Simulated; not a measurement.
# ZnCd3O4: what a guessed cell relaxes into, part 2 of 3

Aim: relax a trial structure of ZnCd3O4 and see where it ends.

DFT PBE, scalar-relativistic, plane waves, PAW.

## 4. A loose first relaxation

input.yaml

```yaml
crystal:
  lattice:
    - [4.97193364, 0.0, 0.0]
    - [0.0, 4.97193364, 0.0]
    - [0.0, 0.0, 4.97193364]
  atoms:
    - { symbol: Zn, position: [0.0, 0.0, 0.0] }
    - { symbol: Cd, position: [0.5, 0.0, 0.5] }
    - { symbol: Cd, position: [0.5, 0.5, 0.0] }
    - { symbol: Cd, position: [0.0, 0.5, 0.5] }
    - { symbol: O, position: [0.0, 0.5, 0.0] }
    - { symbol: O, position: [0.5, 0.5, 0.5] }
    - { symbol: O, position: [0.0, 0.0, 0.5] }
    - { symbol: O, position: [0.5, 0.0, 0.0] }
basis:
  ecutwfc: 420
kpoints:
  mp_grid: { grid: [4, 4, 4] }
hamiltonian:
  xc: pbe
scf:
  occupations: { method: gaussian, width: 0.1 }
  lower_state_search: "off"
output:
  forces: true
  stress: true
  eigenvalues: true
relax:
  adjacent_minimum: "off"
  f_tol: 0.04
  max_steps: 70
  cell: { stress_tol: 0.4 }
```

The run is started by

```sh
dft run input.yaml --threads 1 --pin off --max-ram 2560MiB --backend cpu --events-out ev --progress --plain --runs-dir out
```

What it wrote:

```text
Warning: RAYON_NUM_THREADS=1 ignored (pool sized by the plan → 1); use --threads N
Engine: dft, x86_64-unknown-linux-gnu
Pseudopotentials: kind: paw
Pseudopotential: Zn, paw, valence charge 12, recommended cutoff 420 eV (normal), Zn.paw
Pseudopotential: Cd, paw, valence charge 20, recommended cutoff 420 eV (normal), Cd.paw
Pseudopotential: O, paw, valence charge 6, recommended cutoff 420 eV (normal), O.paw
Functional definition: PBE
  parameter kappa = 0.804
  parameter beta = 0.06672455060314922
  exchange = pbe_x(kappa = kappa, mu = beta*pi^2/3)
  correlation = pbe_c(beta = beta)
Crystal: 8 atoms, lattice volume = 122.907 Å³
Basis set: ecut = 420 eV, 2469 PW (Γ), exchange–correlation on 72×72×72 points (8 copies of the dense FFT grid, shifted against one another)
Bands: 58, of which v1, the nominal top of the filled ones, is band 48 counted from 1 (47 counted from 0)
Symmetry: 48 space group operations
Space group: Pm-3m (ITA 221), of the structure as read, at distance tolerance 5.0e-5 Å
k-points: 10 of 64
Non-local potential: Zn, projectors of the file, l = 0: 2, l = 1: 2, l = 2: 3, l = 3: 1
Non-local potential: Cd, projectors of the file, l = 0: 3, l = 1: 2, l = 2: 2, l = 3: 1
Non-local potential: O, projectors of the file, l = 0: 2, l = 1: 2, l = 2: 1
PAW form: soft (Blöchl's): semilocal exchange-correlation on the pseudo side does not see the compensation charge
PAW one-centre angular grid: Zn, 590 points (default); XC on 64 Gauss nodes
PAW one-centre angular grid: Cd, 590 points (default); XC on 64 Gauss nodes
PAW one-centre angular grid: O, 110 points (default); XC on 64 Gauss nodes
Initial density: superposition of atomic densities (neutral atoms: chi_scale 0, normalization atom), corrected by the library's trained network
Initial wavefunctions: pseudopotential atomic-orbital guess
Functional: x = pbe(κ = 0.804, μ = 0.2195149727645171), c = pbe(β = 0.06672455060314922)
SCF iter   1: F=—  HF=-30349.185520 eV  |F-HF|=—  |Δ(HF+E_count)|=         —  Δρ=1.91e-3  dr2=2.94e-3  ethr=1.77e-3  ⟨swp⟩=5.6  Hψ=1919  notcnv=0  defer=5
preconditioner: auto → Resta (q_TF=auto, 2.618 Å⁻¹)  ε∞=6.6  [insulator: Δε(μ)=0.998 eV  Ē_g=12.059 eV  σ=0.100 eV  W_gap=0.91  n_scr=32 (ndim 8)  ℏωp=28.4 eV  f_vac=0.011  D(μ)=0.95/eV (n_scr^D=0)  ε∞_Penn≈6.6]
SCF iter   2: F=—  HF=-30349.186465 eV  |F-HF|=—  |Δ(HF+E_count)|=   9.46e-4  Δρ=7.12e-4  dr2=4.16e-4  ethr=3.06e-6  ⟨swp⟩=2.1  Hψ=1030  notcnv=0  defer=9
SCF iter   3: F=—  HF=-30349.186545 eV  |F-HF|=—  |Δ(HF+E_count)|=   8.00e-5  Δρ=4.14e-4  dr2=1.95e-4  ethr=4.34e-7  ⟨swp⟩=2.0  Hψ=742  notcnv=0  defer=9
SCF iter   4: F=—  HF=-30349.186569 eV  |F-HF|=—  |Δ(HF+E_count)|=   2.37e-5  Δρ=3.01e-4  dr2=8.54e-5  ethr=2.03e-7  ⟨swp⟩=2.0  Hψ=775  notcnv=0  defer=9
SCF iter   5: F=—  HF=-30349.186205 eV  |F-HF|=—  |Δ(HF+E_count)|=   3.64e-4  Δρ=5.49e-5  dr2=1.04e-5  ethr=8.89e-8  ⟨swp⟩=2.0  Hψ=878  notcnv=0  defer=9
SCF iter   6: F=—  HF=-30349.186202 eV  |F-HF|=—  |Δ(HF+E_count)|=   2.52e-6  Δρ=2.36e-5  dr2=1.71e-6  ethr=1.08e-8  ⟨swp⟩=2.0  Hψ=664  notcnv=0  defer=9
SCF iter   7: F=—  HF=-30349.186202 eV  |F-HF|=—  |Δ(HF+E_count)|=   6.18e-7  Δρ=1.38e-5  dr2=2.16e-7  ethr=1.78e-9  ⟨swp⟩=2.0  Hψ=875  notcnv=0  defer=9
SCF iter   8: F=-30349.186202 eV  HF=-30349.186202 eV  |F-HF|=2.26e-8  |Δ(HF+E_count)|=   1.37e-8  Δρ=3.58e-6  dr2=6.17e-9  ethr=1.04e-10  ⟨swp⟩=8.0  Hψ=2084  notcnv=0
SCF 1 converged in 8 iterations: F = -30349.186202 eV  dr2 = 6.17e-9
relax step   1: F+E_penalty+E_count = -30349.18620175 eV  Δ(F+E_penalty+E_count) = +0.000e0 eV  max|allowed force component| = 3.850e-28 eV/Å  Δτ_max = 0.0000 Å  P = -15.500 GPa  Ω = 122.907 Å³  (8 SCF iters, dr2 threshold 1.00e-7 eV, accepted)
Crystal: 8 atoms, lattice volume = 105.794 Å³
Basis set: ecut = 420 eV, 2103 PW (Γ), exchange–correlation on 72×72×72 points (8 copies of the dense FFT grid, shifted against one another)
Initial density: handed on by an earlier stage of this run
Initial wavefunctions: those handed on with the density
iter 1 solved again at ethr=1.07e-4 eV; its pass at ethr=3.10e-3 eV (dr2=1.03e-1 eV) is discarded
SCF iter   1: F=—  HF=-30350.371340 eV  |F-HF|=—  |Δ(HF+E_count)|=         —  Δρ=9.56e-3  dr2=9.87e-2  ethr=1.07e-4  ⟨swp⟩=1.4  Hψ=2426  notcnv=0
preconditioner: auto → Resta (q_TF=auto, 2.684 Å⁻¹)  ε∞=6.5  [insulator: Δε(μ)=1.250 eV  Ē_g=13.055 eV  σ=0.100 eV  W_gap=0.84  n_scr=32 (ndim 8)  ℏωp=30.6 eV  f_vac=0.000  D(μ)=0.86/eV (n_scr^D=0)  ε∞_Penn≈6.5]
SCF iter   2: F=—  HF=-30350.346243 eV  |F-HF|=—  |Δ(HF+E_count)|=   2.51e-2  Δρ=4.93e-3  dr2=2.54e-2  ethr=1.03e-4  ⟨swp⟩=2.2  Hψ=835  notcnv=0
SCF iter   3: F=—  HF=-30350.341301 eV  |F-HF|=—  |Δ(HF+E_count)|=   4.94e-3  Δρ=2.15e-3  dr2=4.73e-3  ethr=2.65e-5  ⟨swp⟩=2.3  Hψ=870  notcnv=0
SCF iter   4: F=—  HF=-30350.340155 eV  |F-HF|=—  |Δ(HF+E_count)|=   1.15e-3  Δρ=9.40e-4  dr2=9.53e-4  ethr=4.92e-6  ⟨swp⟩=2.0  Hψ=854  notcnv=0
SCF iter   5: F=—  HF=-30350.340130 eV  |F-HF|=—  |Δ(HF+E_count)|=   2.47e-5  Δρ=3.25e-4  dr2=1.41e-4  ethr=9.93e-7  ⟨swp⟩=2.0  Hψ=678  notcnv=0
SCF iter   6: F=—  HF=-30350.340090 eV  |F-HF|=—  |Δ(HF+E_count)|=   4.02e-5  Δρ=7.10e-5  dr2=6.41e-6  ethr=1.46e-7  ⟨swp⟩=2.0  Hψ=831  notcnv=0
SCF iter   7: F=—  HF=-30350.340091 eV  |F-HF|=—  |Δ(HF+E_count)|=   1.25e-6  Δρ=2.67e-5  dr2=8.75e-7  ethr=6.67e-9  ⟨swp⟩=2.1  Hψ=780  notcnv=0
SCF iter   8: F=-30350.340091 eV  HF=-30350.340091 eV  |F-HF|=5.82e-9  |Δ(HF+E_count)|=   1.61e-7  Δρ=5.34e-6  dr2=3.87e-8  ethr=8.33e-10  ⟨swp⟩=8.1  Hψ=2192  notcnv=0
SCF 2 converged in 8 iterations: F = -30350.340091 eV  dr2 = 3.87e-8
relax step   2: F+E_penalty+E_count = -30350.34009107 eV  Δ(F+E_penalty+E_count) = -1.154e0 eV  max|allowed force component| = 2.074e-29 eV/Å  Δτ_max = 0.0000 Å  P = -3.260 GPa  Ω = 105.794 Å³  energy of the carried Pulay correction = +5.282e-2 eV  (8 SCF iters, dr2 threshold 8.00e-7 eV, accepted)
Crystal: 8 atoms, lattice volume = 102.017 Å³
Basis set: ecut = 420 eV, 1935 PW (Γ), exchange–correlation on 72×72×72 points (8 copies of the dense FFT grid, shifted against one another)
iter 1 solved again at ethr=8.06e-6 eV; its pass at ethr=3.10e-3 eV (dr2=7.74e-3 eV) is discarded
SCF iter   1: F=—  HF=-30350.379526 eV  |F-HF|=—  |Δ(HF+E_count)|=         —  Δρ=2.74e-3  dr2=7.35e-3  ethr=8.06e-6  ⟨swp⟩=1.7  Hψ=2376  notcnv=0
preconditioner: auto → Resta (q_TF=auto, 2.701 Å⁻¹)  ε∞=6.6  [insulator: Δε(μ)=1.288 eV  Ē_g=13.225 eV  σ=0.100 eV  W_gap=0.88  n_scr=32 (ndim 8)  ℏωp=31.2 eV  f_vac=0.000  D(μ)=0.90/eV (n_scr^D=0)  ε∞_Penn≈6.6]
SCF iter   2: F=—  HF=-30350.377785 eV  |F-HF|=—  |Δ(HF+E_count)|=   1.74e-3  Δρ=1.40e-3  dr2=2.02e-3  ethr=7.66e-6  ⟨swp⟩=2.7  Hψ=898  notcnv=0
SCF iter   3: F=—  HF=-30350.377441 eV  |F-HF|=—  |Δ(HF+E_count)|=   3.44e-4  Δρ=5.82e-4  dr2=3.31e-4  ethr=2.10e-6  ⟨swp⟩=2.2  Hψ=827  notcnv=0
SCF iter   4: F=—  HF=-30350.377320 eV  |F-HF|=—  |Δ(HF+E_count)|=   1.21e-4  Δρ=2.49e-4  dr2=6.94e-5  ethr=3.45e-7  ⟨swp⟩=2.0  Hψ=801  notcnv=0
SCF iter   5: F=—  HF=-30350.377321 eV  |F-HF|=—  |Δ(HF+E_count)|=   1.60e-6  Δρ=7.91e-5  dr2=8.76e-6  ethr=7.23e-8  ⟨swp⟩=2.0  Hψ=709  notcnv=0
SCF iter   6: F=-30350.377322 eV  HF=-30350.377322 eV  |F-HF|=2.06e-7  |Δ(HF+E_count)|=   1.07e-6  Δρ=2.27e-5  dr2=6.24e-7  ethr=8.33e-10  ⟨swp⟩=4.3  Hψ=2586  notcnv=0
SCF 3 converged in 6 iterations: F = -30350.377322 eV  dr2 = 6.24e-7
relax step   3: F+E_penalty+E_count = -30350.37732212 eV  Δ(F+E_penalty+E_count) = -3.723e-2 eV  max|allowed force component| = 2.722e-29 eV/Å  Δτ_max = 0.0000 Å  P = +1.341 GPa  Ω = 102.017 Å³  energy of the carried Pulay correction = +6.557e-2 eV  (6 SCF iters, dr2 threshold 8.00e-7 eV, accepted)
[... 12 lines left out ...]
relax step   4: F+E_penalty+E_count = -30350.37788495 eV  Δ(F+E_penalty+E_count) = -5.628e-4 eV  max|allowed force component| = 1.295e-29 eV/Å  Δτ_max = 0.0000 Å  P = -0.064 GPa  Ω = 103.090 Å³  energy of the carried Pulay correction = +6.191e-2 eV  (6 SCF iters, dr2 threshold 8.00e-7 eV, accepted)
[... 11 lines left out ...]
relax step   5: F+E_penalty+E_count = -30350.34971522 eV  Δ(F+E_penalty+E_count) = +2.817e-2 eV  max|allowed force component| = 2.256e-29 eV/Å  Δτ_max = 0.0000 Å  P = -0.520 GPa  Ω = 103.090 Å³  stress off target by 5.20e-1 GPa  SCF on the basis re-selected at this cell (its energy is not comparable with the rows above)  (6 SCF iters)
[... 12 lines left out ...]
relax step   6: F+E_penalty+E_count = -30350.35166766 eV  Δ(F+E_penalty+E_count) = -1.952e-3 eV  max|allowed force component| = 2.656e-29 eV/Å  Δτ_max = 0.0000 Å  P = +0.002 GPa  Ω = 102.689 Å³  energy of the carried Pulay correction = +1.303e-3 eV  (6 SCF iters, dr2 threshold 6.75e-7 eV, accepted)
iter 1 solved again at ethr=4.86e-8 eV; its pass at ethr=3.10e-3 eV (dr2=4.66e-5 eV) is discarded
SCF iter   1: F=—  HF=-30350.350756 eV  |F-HF|=—  |Δ(HF+E_count)|=         —  Δρ=4.47e-5  dr2=4.75e-7  ethr=4.86e-8  ⟨swp⟩=3.0  Hψ=3309  notcnv=0
preconditioner: auto → Resta (q_TF=auto, 2.698 Å⁻¹)  ε∞=6.6  [insulator: Δε(μ)=1.266 eV  Ē_g=13.157 eV  σ=0.100 eV  W_gap=0.90  n_scr=32 (ndim 8)  ℏωp=31.1 eV  f_vac=0.000  D(μ)=0.91/eV (n_scr^D=0)  ε∞_Penn≈6.6]
SCF iter   2: F=—  HF=-30350.350062 eV  |F-HF|=—  |Δ(HF+E_count)|=   6.94e-4  Δρ=2.16e-5  dr2=1.21e-7  ethr=4.95e-10  ⟨swp⟩=2.1  Hψ=1062  notcnv=0
SCF iter   3: F=—  HF=-30350.350063 eV  |F-HF|=—  |Δ(HF+E_count)|=   9.69e-8  Δρ=1.08e-5  dr2=2.97e-8  ethr=1.26e-10  ⟨swp⟩=2.1  Hψ=942  notcnv=0
iter 4 did not close the SCF: its close was put off for the readings that it lacked (scf_convergence_deferred on its scf_iter line)
SCF iter   4: F=-30350.350063 eV  HF=-30350.350063 eV  |F-HF|=2.87e-10  |Δ(HF+E_count)|=   3.70e-8  Δρ=9.56e-7  dr2=8.60e-10  ethr=3.09e-11  ⟨swp⟩=2.0  Hψ=941  notcnv=0
iter 5 did not close the SCF: its close was put off for the readings that it lacked (scf_convergence_deferred on its scf_iter line)
SCF iter   5: F=-30350.350063 eV  HF=-30350.350063 eV  |F-HF|=1.38e-10  |Δ(HF+E_count)|=  1.53e-10  Δρ=6.17e-7  dr2=2.50e-10  ethr=1.00e-12  ⟨swp⟩=2.0  Hψ=720  notcnv=0
SCF iter   6: F=-30350.350063 eV  HF=-30350.350063 eV  |F-HF|=1.64e-10  |Δ(HF+E_count)|=  2.55e-11  Δρ=2.61e-7  dr2=8.88e-11  ethr=1.00e-12  ⟨swp⟩=2.1  Hψ=1602  notcnv=0
SCF 7 converged in 6 iterations: F = -30350.350063 eV  dr2 = 8.88e-11
relax step   7: F+E_penalty+E_count = -30350.35006263 eV  Δ(F+E_penalty+E_count) = +1.605e-3 eV  max|allowed force component| = 1.519e-29 eV/Å  Δτ_max = 0.0000 Å  P = -0.009 GPa  Ω = 102.689 Å³  stress off target by 9.03e-3 GPa  SCF on the basis re-selected at this cell (its energy is not comparable with the rows above)  (6 SCF iters)
basis re-selected at this cell: Δ(F+E_penalty+E_count) = +1.605e-3 eV, ΔP = -0.011 GPa vs the last step (what re-selecting the basis moved, of the pressure what is left beyond the Pulay correction that the steps carried, after the strain that the cell walked since its last selection, with what the two solves' SCF thresholds leave and, on support functions, any second-order correction that the steps lacked; it is no measure of the basis error at this ecutwfc). This SCF's stress stands 9.03e-3 GPa from its target on what of the cell is left free (relax.cell.stress_tol is 4.00e-1 GPa) and its largest allowed force component is 1.52e-29 eV/Å (relax.f_tol is 4.00e-2 eV/Å): within both
SCF converged after 6 iterations
Free energy (F): -30350.350063 eV
Harris-Foulkes:  -30350.350063 eV  (|F-HF|=1.64e-10)
Internal energy: -30350.345499 eV  (E = F + TS)
E sigma→0 (E₀):  -30350.347781 eV
Entropy (-TS):   -0.004564 eV (-0.571 meV/atom)
Fermi energy:    11.423068 eV
--- Per-component energies (eV) ---
  E_band       = -1059.958946
  E_kinetic    = 2340.781678
  E_local      = -11280.409153  (includes V_loc(G=0)·N_el)
  E_nonlocal   = 920.064489
  E_hartree    = 5113.978792
  E_xc         = -958.813265
  E_vxc        = -1088.841108  (∫ρ·V_xc dr)
  E_paw        = -14721.113350  (= ΣΔE_a)
  E_vpaw       = -2179.521693  (= ΣTr[D̂ρ^β])
  E_aug_tail   = 0.009109  (compensation charges beyond the density's cutoff)
  E_ewald      = -11764.843800
  E_smearing   = -0.004564  (= −TS)
  E_closure    = 0.000000  (closes the sum)
  Σ components = -30350.350063   (vs F -30350.350063, Δ=0.00e0)
--- Forces (eV/Å), atoms counted from 1 ---
  atom   1  Zn     0.00000000    -0.00000000    -0.00000000
  atom   2  Cd     0.00000000     0.00000000    -0.00000000
  atom   3  Cd    -0.00000000    -0.00000000    -0.00000000
  atom   4  Cd    -0.00000000    -0.00000000     0.00000000
  atom   5  O     -0.00000000    -0.00000000    -0.00000000
  atom   6  O      0.00000000    -0.00000000    -0.00000000
  atom   7  O      0.00000000     0.00000000    -0.00000000
  atom   8  O     -0.00000000     0.00000000    -0.00000000
  max |Σ_I F_I| component: 4.68e-29 eV/Å
--- Stress (GPa, compression-positive) ---
       -0.009034       0.000000      -0.000000
        0.000000      -0.009034       0.000000
       -0.000000       0.000000      -0.009034
  P = ⅓ Tr σ = -0.0090 GPa (-0.090 kbar)
--- Band table (eV; the first three rows and the last of 10) ---
  k-point 0: bands = ["-89.0307", "-89.0296", "-89.0296", "-50.1362", "-50.1362", "-50.1362", "-50.1285", "-50.1285", "-50.1285", "-50.1246", "-50.1246", "-50.1246", "-6.0622", "-5.4152", "-5.3436", "-5.3436", "4.3483", "4.3483", "4.3483", "4.8957", "4.8957", "4.8957", "5.0575", "5.0575", "5.2477", "5.3707", "5.3707", "5.3707", "5.4681", "5.4681", "5.6923", "5.9954", "5.9954", "5.9954", "6.1229", "6.1229", "6.9671", "6.9671", "6.9671", "8.9693", "8.9693", "8.9693", "8.9996", "8.9996", "8.9996", "9.9632", "9.9632", "9.9632", "10.7784", "14.0263", "15.3732", "15.3732", "19.8327", "19.8327", "19.8327", "22.2515", "22.2515", "22.2515"]
  k-point 1: bands = ["-89.0305", "-89.0297", "-89.0296", "-50.1354", "-50.1354", "-50.1346", "-50.1287", "-50.1287", "-50.1286", "-50.1262", "-50.1252", "-50.1252", "-5.9273", "-5.4320", "-5.3512", "-5.2908", "4.3845", "4.4028", "4.4028", "4.6913", "4.8197", "4.8480", "4.8480", "4.8532", "4.8587", "5.0870", "5.1096", "5.1096", "5.3563", "5.3709", "5.5741", "5.7966", "5.8881", "5.8881", "5.9942", "6.1116", "7.4694", "7.4694", "7.7137", "8.8145", "8.8145", "8.8961", "9.1706", "9.2192", "9.2192", "9.2880", "9.9010", "9.9010", "12.6000", "14.7961", "15.9175", "16.2560", "19.8651", "19.8651", "19.8899", "21.0887", "21.0887", "22.4786"]
  k-point 2: bands = ["-89.0303", "-89.0300", "-89.0296", "-50.1343", "-50.1343", "-50.1310", "-50.1298", "-50.1292", "-50.1292", "-50.1286", "-50.1259", "-50.1259", "-5.6560", "-5.6247", "-5.3177", "-5.2365", "4.3064", "4.3713", "4.4277", "4.4600", "4.5342", "4.5342", "4.6989", "4.6989", "4.8148", "4.9210", "4.9210", "5.1096", "5.3205", "5.3710", "5.5395", "5.5836", "5.8168", "5.8168", "5.9930", "6.1074", "8.1463", "8.2458", "8.2458", "8.2918", "8.2918", "8.5088", "9.2439", "9.4918", "9.6222", "9.6222", "9.6670", "9.6670", "14.3815", "14.9835", "16.6976", "17.4709", "20.1166", "20.1166", "20.1961", "20.1961", "20.7656", "21.9527"]
  k-point 9: bands = ["-89.0300", "-89.0300", "-89.0300", "-50.1409", "-50.1342", "-50.1342", "-50.1342", "-50.1261", "-50.1261", "-50.1243", "-50.1243", "-50.1243", "-5.2764", "-5.2764", "-5.2764", "-5.2560", "3.6746", "3.8509", "3.8509", "3.8509", "4.0481", "4.0481", "4.0481", "4.2614", "4.2614", "4.2614", "4.8438", "4.8438", "5.2277", "5.2277", "5.2277", "5.7048", "5.7048", "5.8798", "5.8798", "5.8798", "7.3641", "7.4328", "7.4328", "7.4328", "10.6788", "10.6788", "11.3250", "11.3250", "11.3250", "11.3339", "11.3339", "11.3339", "15.6793", "15.6793", "15.6793", "15.9035", "17.4506", "18.7415", "18.7415", "18.7415", "22.1951", "22.1951"]
--- Relaxed structure (5 steps of the walk, 5 accepted, 2 SCFs on fresh bases) ---
  F+E_penalty+E_count = -30350.35006263 eV   max|allowed force component| = 1.519e-29 eV/Å   (the final SCF, on the basis selected at the relaxed cell)
  cell:  # Å, volume = 102.6892 Å³
    - [4.682829234974121, 2.291054163010649e-33, -2.551857176313087e-33]
    - [2.8046354815139122e-33, 4.682829234974121, -2.5679065925163148e-34]
    - [-3.322229154067982e-33, -2.5679065925163148e-34, 4.682829234974121]
  atoms:
    - { symbol: Zn, position: [-1.7560335770200638e-33, 1.1620810436162342e-33, 1.8076816234032952e-34] }
    - { symbol: Cd, position: [0.5, 1.2912011595743178e-34, 0.5] }
    - { symbol: Cd, position: [0.5, 0.5, 1.8076816234040075e-34] }
    - { symbol: Cd, position: [2.2725140408494168e-33, 0.5, 0.5] }
    - { symbol: O, position: [-2.06592185531385e-34, 0.5, -2.5824023191503754e-35] }
    - { symbol: O, position: [0.5, 0.5, 0.5] }
    - { symbol: O, position: [-2.3758101336150084e-33, 2.3241620872337452e-34, 0.5] }
    - { symbol: O, position: [0.5, -1.420321275530822e-33, -2.5824023191509607e-35] }
```

Run time: 39 s. Hardware: 1 thread of Intel Xeon at 2.70GHz, shared host; peak memory 0.45 GiB.

Step by step:

```
step  energy from step 1 (eV/cell)  largest force component (eV/Å)  pressure (GPa)  volume (Å³)
   1                        0.0000                          0.0000          -15.50       122.91
   2                       -1.1539                          0.0000           -3.26       105.79
   3                       -1.1911                          0.0000            1.34       102.02
   4                       -1.1917                          0.0000           -0.06       103.09
   5                       -1.1635                          0.0000           -0.52       103.09
   6                       -1.1655                          0.0000            0.00       102.69
   7                       -1.1639                          0.0000           -0.01       102.69
```

Step 1 is the start. Steps 5, 7 each repeat the geometry before them on a plane-wave basis chosen anew, so the energy can jump there without any move.

|  | before | after | change |
| --- | --- | --- | --- |
| a (Å) | 4.972 | 4.683 | -5.8 % |
| b (Å) | 4.972 | 4.683 | -5.8 % |
| c (Å) | 4.972 | 4.683 | -5.8 % |
| volume (Å³/atom) | 15.36 | 12.84 | -16.4 % |
| shortest distance (Å) | 2.486 | 2.341 | -5.8 % |
| space group (0.01 Å) | Pm-3m | Pm-3m | same |

The run keeps the 48 symmetry operations of the start, so it could not have lowered the symmetry.

(Continued in part 3 of 3.)
